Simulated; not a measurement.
# Ta2C: a trial structure relaxed

Aim: relax Ta2C from this start, anti-BaN2 type (C2/c, No. 15), and see where it ends.

Program: an electronic-structure code. Level of theory: DFT PBE, scalar-relativistic, plane waves, PAW. These are calculated values, not measurements.

## 1. The starting structure

It takes space group C2/c (No. 15, monoclinic). The conventional cell has a = 6.642 Å, b = 4.070 Å, c = 6.702 Å, α = 90.00°, β = 104.88°, γ = 90.00°. Ta (site symmetry 1) is surrounded by 1 Ta at 1.13 Å. C (site symmetry 2) is surrounded by 10 Ta at 2.46 to 2.80 Å.

As a file:

```xyz
6
Lattice="3.3210 -2.0350 0.0000 3.3210 2.0350 0.0000 -1.7206 0.0000 6.4773" Properties=species:S:1:pos:R:3 pbc="T T T"
Ta    1.8945    0.5954    0.2941
Ta    3.8871    0.5954    2.9446
Ta    3.0268   -0.5954    6.1832
Ta    1.0343   -0.5954    3.5327
C     2.8908   -1.2194    1.6193
C     2.0305    1.2194    4.8580
```

## 2. Probe: one point at the start

File input.yaml:

```yaml
crystal:
  lattice:
    - [3.3209599009, -2.0349760976, 0.0]
    - [3.3209599009, 2.0349760976, 0.0]
    - [-1.7205668979, 0.0, 6.4772905456]
  atoms:
    - { symbol: Ta, position: [0.1507, 0.4433, 0.0454] }
    - { symbol: Ta, position: [0.5567, 0.8493, 0.4546] }
    - { symbol: Ta, position: [0.8493, 0.5567, 0.9546] }
    - { symbol: Ta, position: [0.4433, 0.1507, 0.5454] }
    - { symbol: C, position: [0.7996, 0.2004, 0.25] }
    - { symbol: C, position: [0.2004, 0.7996, 0.75] }
basis:
  ecutwfc: 420
kpoints:
  mp_grid: { grid: [6, 6, 4] }
hamiltonian:
  xc: pbe
scf:
  occupations: { method: gaussian, width: 0.1 }
  lower_state_search: "off"
output:
  forces: true
  stress: true
  eigenvalues: true
```

On the command line:

```bash
$ dft run input.yaml --threads 1 --pin off --max-ram 2560MiB --backend cpu --events-out ev --progress --plain --runs-dir out
```

Output (excerpt; [...] marks lines left out):

```text
Warning: RAYON_NUM_THREADS=1 ignored (pool sized by the plan → 1); use --threads N
[...]
Pseudopotentials: kind: paw
Pseudopotential: Ta, paw, valence charge 13, recommended cutoff 420 eV (normal), Ta.paw
Pseudopotential: C, paw, valence charge 4, recommended cutoff 420 eV (normal), C.paw
Functional definition: PBE
[...]
Crystal: 6 atoms, lattice volume = 87.548 Å³
Basis set: ecut = 420 eV, 1723 PW (Γ), exchange–correlation on 54×54×90 points (8 copies of the dense FFT grid, shifted against one another)
Bands: 36, of which v1, the nominal top of the filled ones, is band 30 counted from 1 (29 counted from 0)
Symmetry: 4 space group operations
Space group: C2/c (ITA 15), of the structure as read, at distance tolerance 4.4e-5 Å
[...]
SCF converged after 16 iterations
Free energy (F): -39900.581414 eV
[...]
E sigma→0 (E₀):  -39900.571075 eV
Entropy (-TS):   -0.020678 eV (-3.446 meV/atom)
Fermi energy:    15.067899 eV
[...]
--- Forces (eV/Å), atoms counted from 1 ---
  atom   1  Ta   285.89699891  -515.14873936   359.32953562
  atom   2  Ta  -285.89699891  -515.14873936  -359.32953562
  atom   3  Ta  -285.89699891   515.14873936  -359.32953562
  atom   4  Ta   285.89699891   515.14873936   359.32953562
  atom   5  C      0.00000000    -0.94333464    -0.00000000
  atom   6  C     -0.00000000     0.94333464     0.00000000
[...]
--- Stress (GPa, compression-positive) ---
      492.526738       0.000000     614.943774
        0.000000    1598.879380       0.000000
      614.943768       0.000000     768.761931
  P = ⅓ Tr σ = 953.3893 GPa (9533.893 kbar)
--- Band table (eV; the first three rows and the last of 47) ---
[...]
```

It took 23 s on 1 thread of Intel Xeon 6975P-C (Granite Rapids), shared host; peak memory 0.46 GiB.

The probe gives pressure 953.4 GPa, largest force 690.10 eV/Å, gap on this mesh none (metal). With stress or forces this large, a rough relaxation on a coarse mesh goes ahead of the careful one.

(Continued in part 2 of 3.)
